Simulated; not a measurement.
# BiB: how the settings move a single-point run, part 2 of 2

How sensitive is a single-point run of BiB to its settings? A reference run comes first, then six runs with altered input. The cell is built on a prototype (CsCl type) and needn't be the phase found in nature.

Reference level DFT, PBE, plane waves, PAW. Earlier steps stand in the parts before.

## Step 7: Changing settings: occupations.width 0.05

Contents of input.yaml:

```yaml
crystal:
  lattice:
    - [3.3701290311, 0.0, 0.0]
    - [0.0, 3.3701290311, 0.0]
    - [0.0, 0.0, 3.3701290311]
  atoms:
    - { symbol: B, position: [0.0, 0.0, 0.0] }
    - { symbol: Bi, position: [0.5, 0.5, 0.5] }
kpoints:
  mp_grid: { grid: [6, 6, 6] }
hamiltonian:
  xc: pbe
scf:
  occupations: { method: fermi_dirac, width: 0.05 }
  n_extra_bands: 4
output:
  forces: true
  stress: true
  eigenvalues: true
```

Command:

```
$ dft run input.yaml --threads 4 --pin off --max-ram 3686MiB --backend cpu --events-out ev --progress --plain --runs-dir out
```

The program printed:

```text
Warning: RAYON_NUM_THREADS=4 ignored (pool sized by the plan → 4); use --threads N
scf.n_extra_bands = 4 over 9 filled bands (N_el = 18.0): the run solves 13 bands
Engine: dft, aarch64-unknown-linux-gnu
Pseudopotentials: kind: paw
Pseudopotential: B, paw, valence charge 3, recommended cutoff 420 eV (normal), B.paw
Pseudopotential: Bi, paw, valence charge 15, recommended cutoff 420 eV (normal), Bi.paw
Functional definition: PBE
  parameter kappa = 0.804
  parameter beta = 0.06672455060314922
  exchange = pbe_x(kappa = kappa, mu = beta*pi^2/3)
  correlation = pbe_c(beta = beta)
Crystal: 2 atoms, lattice volume = 38.277 Å³
Basis set: ecut = 420 eV, 739 PW (Γ), exchange–correlation on 48×48×48 points (8 copies of the dense FFT grid, shifted against one another)
Bands: 13, of which v1, the nominal top of the filled ones, is band 9 counted from 1 (8 counted from 0)
Symmetry: 48 space group operations
Space group: Pm-3m (ITA 221), of the structure as read, at distance tolerance 3.4e-5 Å
k-points: 20 of 216
Non-local potential: B, projectors of the file, l = 0: 2, l = 1: 2, l = 2: 1
Non-local potential: Bi, projectors of the file, l = 0: 2, l = 1: 2, l = 2: 2, l = 3: 2
PAW form: soft (Blöchl's): semilocal exchange-correlation on the pseudo side does not see the compensation charge
PAW one-centre angular grid: B, 110 points (default); XC on 64 Gauss nodes
PAW one-centre angular grid: Bi, 590 points (default); XC on 64 Gauss nodes
Initial density: superposition of atomic densities (neutral atoms: chi_scale 0, normalization atom), corrected by the library's trained network
Initial wavefunctions: pseudopotential atomic-orbital guess
Functional: x = pbe(κ = 0.804, μ = 0.2195149727645171), c = pbe(β = 0.06672455060314922)
SCF iter   1: F=—  HF=-12549.347201 eV  |F-HF|=—  |Δ(HF+E_count)|=         —  Δρ=1.35e-3  dr2=6.11e-4  ethr=1.77e-3  ⟨swp⟩=5.5  Hψ=1352  notcnv=0
preconditioner: auto → none  [metal: Δε(μ)=0.086 eV  Ē_g=18.604 eV  σ=0.050 eV  W_gap=0.40  n_scr=6 (ndim 8)  ℏωp=25.5 eV  f_vac=0.000  D(μ)=1.90/eV (n_scr^D=18)  sad-step TF]
SCF iter   2: F=—  HF=-12549.346809 eV  |F-HF|=—  |Δ(HF+E_count)|=   3.93e-4  Δρ=7.73e-4  dr2=1.91e-4  ethr=3.40e-6  ⟨swp⟩=2.5  Hψ=614  notcnv=0
SCF iter   3: F=—  HF=-12549.346889 eV  |F-HF|=—  |Δ(HF+E_count)|=   8.00e-5  Δρ=2.45e-4  dr2=2.27e-5  ethr=1.06e-6  ⟨swp⟩=1.9  Hψ=338  notcnv=0
SCF iter   4: F=—  HF=-12549.346851 eV  |F-HF|=—  |Δ(HF+E_count)|=   3.78e-5  Δρ=7.92e-5  dr2=1.44e-6  ethr=1.26e-7  ⟨swp⟩=2.5  Hψ=452  notcnv=0
iter 5 did not close the SCF: its close was put off for the readings that it lacked (scf_convergence_deferred on its scf_iter line)
SCF iter   5: F=-12549.346851 eV  HF=-12549.346851 eV  |F-HF|=4.51e-9  |Δ(HF+E_count)|=   4.25e-7  Δρ=8.28e-6  dr2=1.28e-8  ethr=7.98e-9  ⟨swp⟩=2.0  Hψ=393  notcnv=0
SCF iter   6: F=-12549.346851 eV  HF=-12549.346851 eV  |F-HF|=2.56e-9  |Δ(HF+E_count)|=   4.85e-9  Δρ=3.48e-6  dr2=2.77e-9  ethr=7.14e-11  ⟨swp⟩=2.6  Hψ=1056  notcnv=0
SCF 1 converged in 6 iterations: F = -12549.346851 eV  dr2 = 2.77e-9
SCF converged after 6 iterations
Free energy (F): -12549.346851 eV
Harris-Foulkes:  -12549.346851 eV  (|F-HF|=2.56e-9)
Internal energy: -12549.332326 eV  (E = F + TS)
E sigma→0 (E₀):  -12549.339588 eV
Entropy (-TS):   -0.014524 eV (-7.262 meV/atom)
Fermi energy:    11.220735 eV
--- Per-component energies (eV) ---
  E_band       = -66.375829
  E_kinetic    = 339.359498
  E_local      = -1425.533470  (includes V_loc(G=0)·N_el)
  E_nonlocal   = 576.137247
  E_hartree    = 455.716470
  E_xc         = -180.817835
  E_vxc        = -178.975327  (∫ρ·V_xc dr)
  E_paw        = -10741.612243  (= ΣΔE_a)
  E_vpaw       = -288.798226  (= ΣTr[D̂ρ^β])
  E_aug_tail   = -0.000418  (compensation charges beyond the density's cutoff)
  E_ewald      = -1572.581575
  E_smearing   = -0.014524  (= −TS)
  E_closure    = 0.000000  (closes the sum)
  Σ components = -12549.346851   (vs F -12549.346851, Δ=0.00e0)
--- Forces (eV/Å), atoms counted from 1 ---
  atom   1  B     -0.00000000     0.00000000    -0.00000000
  atom   2  Bi    -0.00000000    -0.00000000     0.00000000
  max |Σ_I F_I| component: 1.67e-29 eV/Å
--- Stress (GPa, compression-positive) ---
       -0.536654       0.000000       0.000000
        0.000000      -0.536654      -0.000000
        0.000000      -0.000000      -0.536654
  P = ⅓ Tr σ = -0.5367 GPa (-5.367 kbar)
--- Band table (eV; the first three rows and the last of 20) ---
  k-point 0: bands = ["-11.6589", "-11.6589", "-11.4150", "-11.4150", "-11.4150", "-2.4307", "8.9087", "10.8671", "10.8671", "10.8671", "17.2500", "17.2500", "19.1380"]
  k-point 1: bands = ["-11.6563", "-11.6099", "-11.4312", "-11.4312", "-11.4136", "-2.0900", "7.2144", "11.2522", "11.2522", "11.3436", "17.3588", "17.5171", "18.3449"]
  k-point 2: bands = ["-11.6512", "-11.5118", "-11.4634", "-11.4634", "-11.4107", "-1.1478", "4.5845", "12.2063", "12.3417", "12.3417", "15.4505", "16.4560", "16.4560"]
  k-point 19: bands = ["-11.5522", "-11.5522", "-11.5522", "-11.3360", "-11.3360", "3.1668", "7.4658", "9.3547", "9.3547", "9.3547", "10.3958", "10.3958", "10.3958"]
```

It took 0.37 s on 4 threads of Arm Neoverse V1, shared host; peak memory 0.24 GiB.

Changing the smearing hardly moves the energy: -0.5 meV/atom.

## Step 8: Variant: ecutrho_ratio 12

Contents of input.yaml:

```yaml
crystal:
  lattice:
    - [3.3701290311, 0.0, 0.0]
    - [0.0, 3.3701290311, 0.0]
    - [0.0, 0.0, 3.3701290311]
  atoms:
    - { symbol: B, position: [0.0, 0.0, 0.0] }
    - { symbol: Bi, position: [0.5, 0.5, 0.5] }
kpoints:
  mp_grid: { grid: [6, 6, 6] }
hamiltonian:
  xc: pbe
scf:
  occupations: { method: fermi_dirac, width: 0.02 }
  n_extra_bands: 4
  max_iter: 59
output:
  forces: true
  stress: true
  eigenvalues: true
basis:
  ecutrho_ratio: 12
```

Command:

```
$ dft run input.yaml --threads 4 --pin off --max-ram 3686MiB --backend cpu --events-out ev --progress --plain --runs-dir out
```

The program printed:

```text
Warning: RAYON_NUM_THREADS=4 ignored (pool sized by the plan → 4); use --threads N
scf.n_extra_bands = 4 over 9 filled bands (N_el = 18.0): the run solves 13 bands
Engine: dft, aarch64-unknown-linux-gnu
Pseudopotentials: kind: paw
Pseudopotential: B, paw, valence charge 3, recommended cutoff 420 eV (normal), B.paw
Pseudopotential: Bi, paw, valence charge 15, recommended cutoff 420 eV (normal), Bi.paw
Functional definition: PBE
  parameter kappa = 0.804
  parameter beta = 0.06672455060314922
  exchange = pbe_x(kappa = kappa, mu = beta*pi^2/3)
  correlation = pbe_c(beta = beta)
Crystal: 2 atoms, lattice volume = 38.277 Å³
Basis set: ecut = 420 eV, 739 PW (Γ), exchange–correlation on 80×80×80 points (8 copies of the dense FFT grid, shifted against one another)
Bands: 13, of which v1, the nominal top of the filled ones, is band 9 counted from 1 (8 counted from 0)
Symmetry: 48 space group operations
Space group: Pm-3m (ITA 221), of the structure as read, at distance tolerance 3.4e-5 Å
k-points: 20 of 216
Non-local potential: B, projectors of the file, l = 0: 2, l = 1: 2, l = 2: 1
Non-local potential: Bi, projectors of the file, l = 0: 2, l = 1: 2, l = 2: 2, l = 3: 2
PAW form: soft (Blöchl's): semilocal exchange-correlation on the pseudo side does not see the compensation charge
PAW one-centre angular grid: B, 110 points (default); XC on 64 Gauss nodes
PAW one-centre angular grid: Bi, 590 points (default); XC on 64 Gauss nodes
Initial density: superposition of atomic densities (neutral atoms: chi_scale 0, normalization atom), corrected by the library's trained network
Initial wavefunctions: pseudopotential atomic-orbital guess
Functional: x = pbe(κ = 0.804, μ = 0.2195149727645171), c = pbe(β = 0.06672455060314922)
SCF iter   1: F=—  HF=-12549.340331 eV  |F-HF|=—  |Δ(HF+E_count)|=         —  Δρ=1.50e-3  dr2=8.64e-4  ethr=1.77e-3  ⟨swp⟩=6.2  Hψ=1394  notcnv=0
preconditioner: auto → none  [insulator: Δε(μ)=0.086 eV  Ē_g=18.604 eV  σ=0.020 eV  W_gap=0.79  n_scr=6 (ndim 8)  ℏωp=25.5 eV  f_vac=0.000  D(μ)=1.78/eV (n_scr^D=18)  ε∞_Penn≈2.9]
SCF iter   2: F=—  HF=-12549.339936 eV  |F-HF|=—  |Δ(HF+E_count)|=   3.96e-4  Δρ=7.31e-4  dr2=1.15e-4  ethr=4.80e-6  ⟨swp⟩=2.4  Hψ=686  notcnv=0  defer=5
SCF iter   3: F=—  HF=-12549.340002 eV  |F-HF|=—  |Δ(HF+E_count)|=   6.61e-5  Δρ=2.84e-4  dr2=1.79e-5  ethr=6.37e-7  ⟨swp⟩=2.0  Hψ=436  notcnv=0  defer=5
SCF iter   4: F=—  HF=-12549.339996 eV  |F-HF|=—  |Δ(HF+E_count)|=   5.73e-6  Δρ=3.58e-5  dr2=2.41e-7  ethr=9.94e-8  ⟨swp⟩=2.0  Hψ=316  notcnv=0  defer=5
iter 5 did not close the SCF: its close was put off for the readings that it lacked (scf_convergence_deferred on its scf_iter line)
SCF iter   5: F=-12549.339996 eV  HF=-12549.339996 eV  |F-HF|=5.71e-10  |Δ(HF+E_count)|=   2.73e-8  Δρ=2.63e-6  dr2=1.37e-9  ethr=1.34e-9  ⟨swp⟩=2.2  Hψ=420  notcnv=0  defer=5
SCF iter   6: F=-12549.339996 eV  HF=-12549.339996 eV  |F-HF|=1.46e-11  |Δ(HF+E_count)|=   1.23e-9  Δρ=3.26e-7  dr2=2.30e-11  ethr=7.58e-12  ⟨swp⟩=2.7  Hψ=956  notcnv=0
SCF 1 converged in 6 iterations: F = -12549.339996 eV  dr2 = 2.30e-11
SCF converged after 6 iterations
Free energy (F): -12549.339996 eV
Harris-Foulkes:  -12549.339996 eV  (|F-HF|=1.46e-11)
Internal energy: -12549.337322 eV  (E = F + TS)
E sigma→0 (E₀):  -12549.338659 eV
Entropy (-TS):   -0.002674 eV (-1.337 meV/atom)
Fermi energy:    11.206963 eV
--- Per-component energies (eV) ---
  E_band       = -66.351310
  E_kinetic    = 339.315687
  E_local      = -1425.565521  (includes V_loc(G=0)·N_el)
  E_nonlocal   = 576.180663
  E_hartree    = 455.746750
  E_xc         = -180.817449
  E_vxc        = -178.974694  (∫ρ·V_xc dr)
  E_paw        = -10741.615893  (= ΣΔE_a)
  E_vpaw       = -288.801141  (= ΣTr[D̂ρ^β])
  E_aug_tail   = 0.000015  (compensation charges beyond the density's cutoff)
  E_ewald      = -1572.581575
  E_smearing   = -0.002674  (= −TS)
  E_closure    = 0.000000  (closes the sum)
  Σ components = -12549.339996   (vs F -12549.339996, Δ=0.00e0)
--- Forces (eV/Å), atoms counted from 1 ---
  atom   1  B     -0.00000000     0.00000000     0.00000000
  atom   2  Bi     0.00000000     0.00000000     0.00000000
  max |Σ_I F_I| component: 1.16e-29 eV/Å
--- Stress (GPa, compression-positive) ---
       -0.457854       0.000000       0.000000
        0.000000      -0.457854       0.000000
        0.000000       0.000000      -0.457854
  P = ⅓ Tr σ = -0.4579 GPa (-4.579 kbar)
--- Band table (eV; the first three rows and the last of 20) ---
  k-point 0: bands = ["-11.6550", "-11.6550", "-11.4115", "-11.4115", "-11.4115", "-2.4299", "8.9054", "10.8655", "10.8655", "10.8655", "17.2495", "17.2495", "19.1361"]
  k-point 1: bands = ["-11.6525", "-11.6060", "-11.4278", "-11.4278", "-11.4101", "-2.0890", "7.2122", "11.2505", "11.2505", "11.3412", "17.3561", "17.5166", "18.3433"]
  k-point 2: bands = ["-11.6473", "-11.5079", "-11.4600", "-11.4600", "-11.4073", "-1.1466", "4.5828", "12.2037", "12.3395", "12.3395", "15.4479", "16.4554", "16.4554"]
  k-point 19: bands = ["-11.5488", "-11.5488", "-11.5488", "-11.3321", "-11.3321", "3.1696", "7.4608", "9.3560", "9.3560", "9.3560", "10.3925", "10.3925", "10.3925"]
```

Run time: 0.47 s. Hardware: 4 threads of Arm Neoverse V1, shared host; peak memory 0.28 GiB.

Changing the numerical grids leaves the energy as it was (0.0 meV/atom).

## Step 9: A further run, with the input changed

Contents of input.yaml:

```yaml
crystal:
  lattice:
    - [3.3701290311, 0.0, 0.0]
    - [0.0, 3.3701290311, 0.0]
    - [0.0, 0.0, 3.3701290311]
  atoms:
    - { symbol: B, position: [0.0, 0.0, 0.0] }
    - { symbol: Bi, position: [0.5, 0.5, 0.5] }
kpoints:
  mp_grid: { grid: [6, 6, 6] }
hamiltonian:
  xc: pbe
scf:
  occupations: { method: fermi_dirac, width: 0.02 }
  n_extra_bands: 0
output:
  forces: true
  stress: true
  eigenvalues: true
```

Command:

```
$ dft run input.yaml --threads 4 --pin off --max-ram 3686MiB --backend cpu --events-out ev --progress --plain --runs-dir out
```

The program printed:

```text
Error: inconsistent input (scf.n_extra_bands, scf.occupations.method): n_bands = 9 leaves no empty band above the 9 bands per channel that the deck's 18 electrons occupy, and the occupations search for the Fermi level (a smearing at a finite width, or tetrahedra): a level found among occupied bands alone can fill a metal as an insulator; raise scf.n_extra_bands until at least 10 bands are solved (omitted, it auto-derives to 13) (see scf.n_extra_bands in the input reference)
```

It took 0.04 s on 4 threads of Arm Neoverse V1, shared host; peak memory 0.062 GiB.

## Step 10: Reading the log

The run ended at the input check. The line that matters: «inconsistent input (scf.n_extra_bands, scf.occupations.method): n_bands = 9 leaves no empty band above the 9 bands per channel that the deck's 18 electrons occupy ...»

Look at the input: scf.n_extra_bands is 0. There are no spare bands for the search of the Fermi level.

The cure: set scf.n_extra_bands to 4.

## Step 11: All runs together

What follows sums up all 2 parts.

| run | ending | energy change | pressure (GPa) | gap (eV) | force (eV/Å) | cycles | time |
| --- | --- | --- | --- | --- | --- | --- | --- |
| reference | converged | 0 | -0.5 | 0.00 | 0.00 | 6 | 0.36 s |
| 1: xc lda | converged | not comparable | -5.3 | 0.00 | 0.00 | 7 | 0.45 s |
| 2: occupations.method cold, occupations.width 0.5 | converged | -0.3 meV/atom (σ→0) | -0.4 | 0.00 | 0.00 | 5 | 0.36 s |
| 3: dr2_threshold 0.0001 | converged | 0.0 meV/atom | -0.5 | 0.00 | 0.00 | 6 | 0.37 s |
| 4: occupations.width 0.05 | converged | -0.5 meV/atom (σ→0) | -0.5 | 0.00 | 0.00 | 6 | 0.37 s |
| 5: ecutrho_ratio 12 | converged | 0.0 meV/atom | -0.5 | 0.00 | 0.00 | 6 | 0.47 s |
| 6: n_extra_bands 0 | refused | - | - | - | - | - | 0.04 s |

Residual by cycle in the longest SCF loop of each run; runs are numbered as in the table. The quantity is the density residual dr2, in eV.

| cycle | reference | run 1 | run 2 | run 3 | run 4 | run 5 |
| --- | --- | --- | --- | --- | --- | --- |
| 1 | 8.5e-4 | 0.0251 | 9.4e-4 | 8.5e-4 | 6.1e-4 | 8.6e-4 |
| 2 | 1.1e-4 | 0.0136 | 3.4e-4 | 1.1e-4 | 1.9e-4 | 1.2e-4 |
| 3 | 1.5e-5 | 9.0e-4 | 3.4e-5 | 1.5e-5 | 2.3e-5 | 1.8e-5 |
| 4 | 2.4e-7 | 2.0e-4 | 2.3e-6 | 2.5e-7 | 1.4e-6 | 2.4e-7 |
| 5 | 3.1e-9 | 1.8e-6 | 2.7e-8 | 3.3e-9 | 1.3e-8 | 1.4e-9 |
| 6 | 9.8e-11 | 2.3e-8 | - | 1.0e-10 | 2.8e-9 | 2.3e-11 |
| 7 | - | 6.6e-11 | - | - | - | - |

1 of the 6 altered inputs did not end normally.
